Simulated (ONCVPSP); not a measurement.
# An ONCV potential for Bi, from input to tests

Do these settings give a usable potential? It is generated, then checked for transferability, scattering, ghosts and hardness.

Program: ONCVPSP 4.0.1. Reference atom: LDA (Perdew-Wang 92), fully relativistic, spherical and spin-unpolarised. All values are calculated.

## 1. The design

The settings as typed:

| Quantity | Value |
| --- | --- |
| element | bismuth (Bi, Z = 83) |
| type | optimised norm-conserving Vanderbilt (ONCV) |
| frozen core | [Kr] 4d10 4f14 |
| valence charge | 23 |
| reference configuration | 5s2 5p6 5d10 6s2 6p2.5 (charge +0.5) |
| partial waves | 5s+6s: rc 1.40 bohr, ncon 4, nbas 8, qcut 9.2 1/bohr, 2 projectors; 5p+6p: rc 1.75 bohr, ncon 4, nbas 7, qcut 7.9 1/bohr, 2 projectors; 5d: rc 1.06 bohr, ncon 4, nbas 8, qcut 9 1/bohr, 2 projectors, debl 2.7 Ha |
| local potential | polynomial inside 0.80 bohr (lpopt 5, dvloc0 1 Ha) |
| core correction | Teter function fitted to the true core (icmod 2), fcfact 0.25 |

The nodes and maxima of the atom's own shells, from an earlier all-electron run, set the scale for the radii.

All-electron outer shells of the reference configuration (LDA (PZ), scalar-relativistic, ld1.x):

| shell | level (eV) | outermost node (bohr) | outermost maximum (bohr) |
| --- | --- | --- | --- |
| 4d | -433.82 | 0.19 | 0.38 |
| 5s | -161.94 | 0.44 | 0.77 |
| 4f | -156.87 | – | 0.34 |
| 5p | -99.87 | 0.48 | 0.86 |
| 5d | -31.08 | 0.51 | 1.03 |
| 6s | -18.46 | 0.98 | 1.86 |
| 6p | -8.11 | 1.14 | 2.41 |

## 2. Generation

The input, Bi.dat:

```
# ATOM AND REFERENCE CONFIGURATION
# atsym  z   nc   nv     iexc    psfile
  Bi 83.00   10    5  -001012      upf
#
#   n    l    f
    1    0    2.00
    2    0    2.00
    2    1    6.00
    3    0    2.00
    3    1    6.00
    3    2   10.00
    4    0    2.00
    4    1    6.00
    4    2   10.00
    4    3   14.00
    5    0    2.00
    5    1    6.00
    5    2   10.00
    6    0    2.00
    6    1    2.50
#
# PSEUDOPOTENTIAL AND OPTIMIZATION
# lmax
    2
#
#   l,   rc,      ep,       ncon, nbas, qcut
    0    1.40    0.00    4    8    9.20
    1    1.75    0.00    4    7    7.90
    2    1.06    0.00    4    8    9.00
#
# LOCAL POTENTIAL
# lloc, lpopt,  rc(5),   dvloc0
    4    5    0.80    1.00
#
# VANDERBILT-KLEINMAN-BYLANDER PROJECTORs
# l, nproj, debl
    0    2    0.60
    1    2    1.60
    2    2    2.70
#
# MODEL CORE CHARGE
# icmod, fcfact, rcfact
    2    0.25    0.75
#
# LOG DERIVATIVE ANALYSIS
# epsh1, epsh2, depsh
   -7.00    5.00    0.04
#
# OUTPUT GRID
# rlmax, drl
    6.00    0.01
#
# TEST CONFIGURATIONS
# ncnf
    4
# nvcnf
#   n    l    f
    5
    5    0    2.00
    5    1    6.00
    5    2   10.00
    6    0    2.00
    6    1    3.00
#
    5
    5    0    2.00
    5    1    6.00
    5    2   10.00
    6    0    2.00
    6    1    2.00
#
    5
    5    0    2.00
    5    1    6.00
    5    2   10.00
    6    0    2.00
    6    1    1.00
#
    5
    5    0    2.00
    5    1    6.00
    5    2   10.00
    6    0    1.00
    6    1    3.00
#
```

Launch:

```sh
oncvpspr.x < Bi.dat > Bi.out
```

What the program wrote to Bi.out (without the consistency checks and plot data):

```text
ONCVPSP  (Optimized Norm-Conservinng Vanderbilt PSeudopotential)
relativistic version 4.0.1

#   n    l    f        energy (Ha)
    1    0    2.00    -3.3241932D+03
    2    0    2.00    -5.9689165D+02
    2    1    6.00    -4.8841037D+02    -5.7358632D+02
    3    0    2.00    -1.4415447D+02
    3    1    6.00    -1.1454713D+02    -1.3361478D+02
    3    2   10.00    -9.3199718D+01    -9.7244321D+01
    4    0    2.00    -3.3163842D+01
    4    1    6.00    -2.3875909D+01    -2.8584490D+01
    4    2   10.00    -1.5541722D+01    -1.6420423D+01
    4    3   14.00    -5.6529116D+00    -5.8548346D+00
    5    0    2.00    -5.9303104D+00
    5    1    6.00    -3.4219220D+00    -4.3371091D+00
    5    2   10.00    -1.0933960D+00    -1.2044392D+00
    6    0    2.00    -6.7533607D-01
    6    1    2.50    -2.7687368D-01    -3.5624704D-01

Reference configufation results
  iterations    21
  all-electron total energy (Ha)   -2.15698078D+04

Begin loop to  construct optimized pseudo wave functions
and semi-local pseudopoentials for all angular momenta

Calculating optimized projector #   1

 for l=   0

    Fraction of norm inside rc  0.970349
    Optimizing pswf for qcut=   9.19 a_B^-1,  ecut=  42.23 Ha
    Residual kinetic energy error=  3.69D-06 Ha

    Energy error per electron        Cutoff
         Ha          eV             Ha
         0.01000     0.27211       25.04
         0.00100     0.02721       31.58
         0.00010     0.00272       36.42
         0.00001     0.00027       40.16

Calculating optimized projector #   2

 for l=   0

    Fraction of norm inside rc  0.119381
    Optimizing pswf for qcut=   9.19 a_B^-1,  ecut=  42.23 Ha
    Residual kinetic energy error=  1.10D-05 Ha

    Energy error per electron        Cutoff
         Ha          eV             Ha
         0.01000     0.27211       24.06
         0.00100     0.02721       31.82
         0.00010     0.00272       37.41
         0.00001     0.00027       43.55

Calculating optimized projector #   1

 for l=   1

    Fraction of norm inside rc  0.977716
    Optimizing pswf for qcut=   7.89 a_B^-1,  ecut=  31.14 Ha
    Residual kinetic energy error=  8.20D-08 Ha

    Energy error per electron        Cutoff
         Ha          eV             Ha
         0.01000     0.27211       15.42
         0.00100     0.02721       19.38
         0.00010     0.00272       22.82
         0.00001     0.00027       25.72

Calculating optimized projector #   2

 for l=   1

    Fraction of norm inside rc  0.088131
    Optimizing pswf for qcut=   7.89 a_B^-1,  ecut=  31.14 Ha
    Residual kinetic energy error=  1.89D-06 Ha

    Energy error per electron        Cutoff
         Ha          eV             Ha
         0.01000     0.27211       11.70
         0.00100     0.02721       15.56
         0.00010     0.00272       18.62
         0.00001     0.00027       22.54

Calculating optimized projector #   1

 for l=   1

    Fraction of norm inside rc  0.990765
    Optimizing pswf for qcut=   7.89 a_B^-1,  ecut=  31.14 Ha
    Residual kinetic energy error=  1.46D-06 Ha

    Energy error per electron        Cutoff
         Ha          eV             Ha
         0.01000     0.27211       18.38
         0.00100     0.02721       22.58
         0.00010     0.00272       26.00
         0.00001     0.00027       29.04

Calculating optimized projector #   2

 for l=   1

    Fraction of norm inside rc  0.154201
    Optimizing pswf for qcut=   7.89 a_B^-1,  ecut=  31.14 Ha
    Residual kinetic energy error=  5.42D-07 Ha

    Energy error per electron        Cutoff
         Ha          eV             Ha
         0.01000     0.27211       15.03
         0.00100     0.02721       19.62
         0.00010     0.00272       23.40
         0.00001     0.00027       26.40

   Wellstate for l =  2  n =  7 kap= -3
     eigenvalue =   1.6066
     asymptotic potential =   2.1066
     half-point radius =  3.7796

Calculating optimized projector #   1

 for l=   2

    Fraction of norm inside rc  0.377311
    Optimizing pswf for qcut=   9.00 a_B^-1,  ecut=  40.48 Ha
    Residual kinetic energy error=  2.88D-04 Ha

    Energy error per electron        Cutoff
         Ha          eV             Ha
         0.01000     0.27211       19.93
         0.00100     0.02721       26.00
         0.00010     0.00272       66.42
         0.00001     0.00027      175.04

Calculating optimized projector #   2

 for l=   2

    Fraction of norm inside rc  0.046572
    Optimizing pswf for qcut=   9.00 a_B^-1,  ecut=  40.48 Ha
    Residual kinetic energy error=  3.70D-04 Ha

    Energy error per electron        Cutoff
         Ha          eV             Ha
         0.01000     0.27211       18.02
         0.00100     0.02721       24.11
         0.00010     0.00272      180.73
         0.00001     0.00027      270.73

   Wellstate for l =  2  n =  7 kap=  2
     eigenvalue =   1.4956

Calculating optimized projector #   1

 for l=   2

    Fraction of norm inside rc  0.413547
    Optimizing pswf for qcut=   9.00 a_B^-1,  ecut=  40.48 Ha
    Residual kinetic energy error=  3.79D-04 Ha

    Energy error per electron        Cutoff
         Ha          eV             Ha
         0.01000     0.27211       21.41
         0.00100     0.02721       27.15
         0.00010     0.00272       93.52
         0.00001     0.00027      192.45

Calculating optimized projector #   2

 for l=   2

[... 179 lines left out ...]
   2   0  -1  2.0000 -596.89164935
   2   1  -2  4.0000 -488.41037193
   2   1   1  2.0000 -573.58631520
   3   0  -1  2.0000 -144.15446523
   3   1  -2  4.0000 -114.54712855
   3   1   1  2.0000 -133.61477812
   3   2  -3  6.0000  -93.19971840
   3   2   2  4.0000  -97.24432098
   4   0  -1  2.0000  -33.16384166
   4   1  -2  4.0000  -23.87590946
   4   1   1  2.0000  -28.58448972
   4   2  -3  6.0000  -15.54172243
   4   2   2  4.0000  -16.42042264
   4   3  -4  8.0000   -5.65291162
   4   3   3  6.0000   -5.85483458
   5   0  -1  2.0000   -5.93031043   -5.93039186   -8.14E-05
   5   1  -2  4.0000   -3.42192204   -3.42191971    2.33E-06
   5   1   1  2.0000   -4.33710909   -4.33710390    5.18E-06
   5   2  -3  6.0000   -1.09339598   -1.09342131   -2.53E-05
   5   2   2  4.0000   -1.20443923   -1.20430386    1.35E-04
   6   0  -1  2.0000   -0.67533607   -0.67532118    1.49E-05
   6   1  -2  1.6667   -0.27687368   -0.27687084    2.84E-06
   6   1   1  0.8333   -0.35624704   -0.35623564    1.14E-05

    Total energies and differences
      AE_ref= -2.15698078E+04  AE_tst= -2.15698078E+04  dif=  0.00E+00
      PS_ref= -2.17776709E+02  PS_tst= -2.17776709E+02  dif= -1.85E-12
      PSP excitation error=  1.85E-12

Test configuration 1

   n   l kap    f        eae           eps        diff
   1   0  -1  2.0000-3324.04798145
   2   0  -1  2.0000 -596.74693447
   2   1  -2  4.0000 -488.26563491
   2   1   1  2.0000 -573.44151830
   3   0  -1  2.0000 -144.00985695
   3   1  -2  4.0000 -114.40251947
   3   1   1  2.0000 -133.47015793
   3   2  -3  6.0000  -93.05512682
   3   2   2  4.0000  -97.09972696
   4   0  -1  2.0000  -33.01928924
   4   1  -2  4.0000  -23.73136614
   4   1   1  2.0000  -28.43993648
   4   2  -3  6.0000  -15.39719225
   4   2   2  4.0000  -16.27588866
   4   3  -4  8.0000   -5.50839508
   4   3   3  6.0000   -5.71031594
   5   0  -1  2.0000   -5.78595224   -5.78589791    5.43E-05
   5   1  -2  4.0000   -3.27761331   -3.27754304    7.03E-05
   5   1   1  2.0000   -4.19276387   -4.19265957    1.04E-04
   5   2  -3  6.0000   -0.94977834   -0.94981171   -3.34E-05
   5   2   2  4.0000   -1.06066093   -1.06052929    1.32E-04
   6   0  -1  2.0000   -0.53925455   -0.53923795    1.66E-05
   6   1  -2  2.0000   -0.15636214   -0.15635986    2.28E-06
   6   1   1  1.0000   -0.22870422   -0.22869339    1.08E-05

    Total energies and differences
      AE_ref= -2.15698078E+04  AE_tst= -2.15699283E+04  dif= -1.20E-01
      PS_ref= -2.17776709E+02  PS_tst= -2.17897189E+02  dif= -1.20E-01
      PSP excitation error= -3.64E-06

Test configuration 2

   n   l kap    f        eae           eps        diff
   1   0  -1  2.0000-3324.35272369
   2   0  -1  2.0000 -597.05049976
   2   1  -2  4.0000 -488.56925526
   2   1   1  2.0000 -573.74528821
   3   0  -1  2.0000 -144.31313576
   3   1  -2  4.0000 -114.70579916
   3   1   1  2.0000 -133.77346777
   3   2  -3  6.0000  -93.35836682
   3   2   2  4.0000  -97.40297396
   4   0  -1  2.0000  -33.32240396
   4   1  -2  4.0000  -24.03445311
   4   1   1  2.0000  -28.74305297
   4   2  -3  6.0000  -15.70024402
   4   2   2  4.0000  -16.57895159
   4   3  -4  8.0000   -5.81140771
   4   3   3  6.0000   -6.01333482
   5   0  -1  2.0000   -6.08848151   -6.08878159   -3.00E-04
   5   1  -2  4.0000   -3.57996303   -3.58007552   -1.12E-04
   5   1   1  2.0000   -4.49524004   -4.49539591   -1.56E-04
   5   2  -3  6.0000   -1.25036705   -1.25038306   -1.60E-05
   5   2   2  4.0000   -1.36164445   -1.36150651    1.38E-04
   6   0  -1  2.0000   -0.82241210   -0.82240434    7.76E-06
   6   1  -2  1.3333   -0.40734684   -0.40734696   -1.20E-07
   6   1   1  0.6667   -0.49399284   -0.49398496    7.88E-06

    Total energies and differences
      AE_ref= -2.15698078E+04  AE_tst= -2.15696233E+04  dif=  1.85E-01
      PS_ref= -2.17776709E+02  PS_tst= -2.17592195E+02  dif=  1.85E-01
      PSP excitation error=  1.76E-06

Test configuration 3

   n   l kap    f        eae           eps        diff
   1   0  -1  2.0000-3324.70715778
   2   0  -1  2.0000 -597.40277274
   2   1  -2  4.0000 -488.92162814
   2   1   1  2.0000 -574.09793843
   3   0  -1  2.0000 -144.66478915
   3   1  -2  4.0000 -115.05744928
   3   1   1  2.0000 -134.12518403
   3   2  -3  6.0000  -93.70996070
   3   2   2  4.0000  -97.75458465
   4   0  -1  2.0000  -33.67364898
   4   1  -2  4.0000  -24.38562571
   4   1   1  2.0000  -29.09430011
   4   2  -3  6.0000  -16.05134153
   4   2   2  4.0000  -16.93007668
   4   3  -4  8.0000   -6.16241146
   4   3   3  6.0000   -6.36435440
   5   0  -1  2.0000   -6.43822469   -6.43925113   -1.03E-03
   5   1  -2  4.0000   -3.92913273   -3.92964447   -5.12E-04
   5   1   1  2.0000   -4.84479627   -4.84549233   -6.96E-04
   5   2  -3  6.0000   -1.59613237   -1.59613558   -3.21E-06
   5   2   2  4.0000   -1.70810902   -1.70798004    1.29E-04
   6   0  -1  2.0000   -1.14170450   -1.14173988   -3.54E-05
   6   1  -2  0.6667   -0.69118181   -0.69121002   -2.82E-05
   6   1   1  0.3333   -0.79308389   -0.79310768   -2.38E-05

    Total energies and differences
      AE_ref= -2.15698078E+04  AE_tst= -2.15690449E+04  dif=  7.63E-01
      PS_ref= -2.17776709E+02  PS_tst= -2.17013766E+02  dif=  7.63E-01
      PSP excitation error= -6.67E-06

Test configuration 4

   n   l kap    f        eae           eps        diff
   1   0  -1  2.0000-3324.41897280
   2   0  -1  2.0000 -597.11511525
   2   1  -2  4.0000 -488.63372956
   2   1   1  2.0000 -573.80982912
   3   0  -1  2.0000 -144.37814839
   3   1  -2  4.0000 -114.77079076
   3   1   1  2.0000 -133.83843597
   3   2  -3  6.0000  -93.42325757
   3   2   2  4.0000  -97.46784526
   4   0  -1  2.0000  -33.38751049
   4   1  -2  4.0000  -24.09950466
   4   1   1  2.0000  -28.80813940
   4   2  -3  6.0000  -15.76522912
   4   2   2  4.0000  -16.64395186
   4   3  -4  8.0000   -5.87635413
   4   3   3  6.0000   -6.07829047
   5   0  -1  2.0000   -6.15255052   -6.15323576   -6.85E-04
   5   1  -2  4.0000   -3.64318116   -3.64332208   -1.41E-04
   5   1   1  2.0000   -4.55903600   -4.55934715   -3.11E-04
   5   2  -3  6.0000   -1.30928595   -1.30916611    1.20E-04
   5   2   2  4.0000   -1.42132775   -1.42105637    2.71E-04
   6   0  -1  1.0000   -0.86153660   -0.86157622   -3.96E-05
   6   1  -2  2.0000   -0.43370451   -0.43370994   -5.43E-06
   6   1   1  1.0000   -0.52521966   -0.52523317   -1.35E-05

    Total energies and differences
      AE_ref= -2.15698078E+04  AE_tst= -2.15692315E+04  dif=  5.76E-01
      PS_ref= -2.17776709E+02  PS_tst= -2.17200390E+02  dif=  5.76E-01
      PSP excitation error= -1.06E-05
```

Run time: 10 s. Hardware: 1 thread, shared host.

Densities times 4π (e/bohr³); a dash where the program caps the true core:

```csv
r (bohr),pseudo valence,true core,model core
0.088,7.635,–,247.2
0.262,15.12,–,188.9
0.438,25.61,–,107.9
0.612,31.52,79.47,45.12
0.788,29.02,13.23,12.58
0.962,21,2.392,2.049
1.138,12.64,0.4656,0.1092
1.312,7.143,0.0999,0.001429
1.487,4.067,0.02249,0.003946
1.662,2.433,0.005274,8.828e-05
1.838,1.536,0.00126,0.0002374
2.012,1.024,0.0003144,6.583e-05
2.188,0.7051,7.867e-05,9.549e-06
```

## 3. The configuration tests of the same run

Energies count from the reference configuration 5s2 5p6 5d10 6s2 6p2.5; the error is all-electron less pseudo.

```csv
valence configuration,charge,ΔE all-electron (eV),error AE − PS (meV)
5s2 5p6 5d10 6s2 6p3,0,-3.279,-0.1
5s2 5p6 5d10 6s2 6p2,+1,5.021,0.0
5s2 5p6 5d10 6s2 6p1,+2,20.761,-0.2
5s2 5p6 5d10 6s1 6p3,+1,15.682,-0.3
```

## 4. Does it scatter like the atom?

Taken from the files of the generation run. The phase is arctan(r·R′/R) of the radial function R, unwrapped, with energies in Ha. A pole is an energy at which the radial function vanishes at the test radius. The pseudo phase is shifted by a multiple of π to meet the all-electron one at the reference energy. Levels narrower than the energy grid can be missing from the poles. Where the grid stepped over a known ghost or core level, its pole and its step of π were put in at the level's energy. The last column is the largest difference on the grid between −0.5 and +0.5 Ha.

| channel | radius (bohr) | reference (Ha) | poles AE | poles PS | window around the reference with phases within 0.05 rad (Ha) | largest difference near zero (rad) |
| --- | --- | --- | --- | --- | --- | --- |
| s | 1.42 | -0.68 | -5.47 | -5.47, -5.32 | above -5.3 | 0.000 |
| p3/2 | 1.77 | -0.28 | -3.21, 4.98 | -3.21, 4.09 | below 4.1 | 0.001 |
| p1/2 | 1.77 | -0.36 | -4.22, 3.97 | -4.22, 3.85 | the whole range | 0.000 |
| d5/2 | 1.08 | -1.09 | none | none | the whole range | 0.000 |
| d3/2 | 1.08 | -1.20 | none | none | the whole range | 0.000 |

Phases (rad) along the scan:

```csv
E (Ha),p3/2 AE,p3/2 PS,d3/2 AE,d3/2 PS
-6.96,1.360,1.360,1.097,1.094
-6.32,1.340,1.340,1.038,1.036
-5.68,1.312,1.311,0.960,0.958
-5.04,1.265,1.265,0.852,0.850
-4.40,1.159,1.159,0.695,0.693
-3.76,0.222,0.221,0.461,0.460
-3.12,-1.616,-1.616,0.126,0.126
-2.48,-1.779,-1.779,-0.276,-0.277
-1.84,-1.882,-1.882,-0.641,-0.641
-1.20,-2.010,-2.010,-0.905,-0.905
-0.56,-2.242,-2.242,-1.084,-1.084
0.08,-2.792,-2.792,-1.207,-1.207
0.72,-3.710,-3.712,-1.295,-1.295
1.36,-4.215,-4.218,-1.360,-1.360
2.00,-4.426,-4.431,-1.412,-1.412
2.64,-4.535,-4.543,-1.453,-1.453
3.28,-4.603,-4.617,-1.488,-1.488
3.92,-4.652,-4.686,-1.518,-1.518
4.56,-4.690,-6.391,-1.544,-1.545
```

## 5. Convergence and ghost test

From the same output: the cutoffs (Ha) at which the residual kinetic energy of the hardest occupied pseudo-wave falls to 1 and 0.1 mHa per electron are 32 Ha and 94 Ha.

The program's own ghost test: GHOST(-) flagged for s at -144.6 eV; GHOST(+) flagged for p3/2 at 124.9 eV, p1/2 at 195.9 eV.

Cutoff (Ha) at which the first wave of each channel reaches a given error (Ha per electron):

```csv
error,s,p,d
1.0e-02,25.0,15.4,19.9
3.2e-03,28.6,17.5,22.6
1.0e-03,31.6,19.4,26.0
3.2e-04,34.0,21.3,39.7
1.0e-04,36.4,22.8,66.4
3.2e-05,38.3,24.4,116.0
1.0e-05,40.2,25.7,175.0
```

## 6. What came out

| quantity | value |
| --- | --- |
| cutoffs for 1 and 0.1 mHa per electron, occupied waves | 32 Ha and 94 Ha |
| bound ghosts | s at -144.63 eV |
| GHOST(+) flags | p3/2 at 125 eV, p1/2 at 196 eV |
| largest test error (AE − PS) | -0.3 meV, for 5s2 5p6 5d10 6s1 6p3 |
| largest phase difference near zero energy, channels read | 0.001 rad |
| rms error of d²Exc/dn², without and with the model core | 8.34 and 3.44 mHa |

It has a bound ghost (s), a state that the atom doesn't have, and that rules the file out. The worst unpolarised test, 5s2 5p6 5d10 6s1 6p3, is off by 0.3 meV on 15.7 eV; by total energies transferability rates as very good. Atomic tests can pass in spite of a ghost, since they solve only for the levels asked. It counts as of middling hardness, with 32 Ha needed at the looser tolerance. The tighter tolerance needs 94 Ha, and converged work needs a cutoff nearer that. Near zero energy the phases of the channels with partial waves agree within 0.001 rad. The program also flags highly localised states, GHOST(+) (p3/2, p1/2). Note that the frozen 4f shell (-157 eV) lies hardly deeper, if at all, than the valence 5s shell (-162 eV). All of this concerns the isolated atom, not yet a solid.
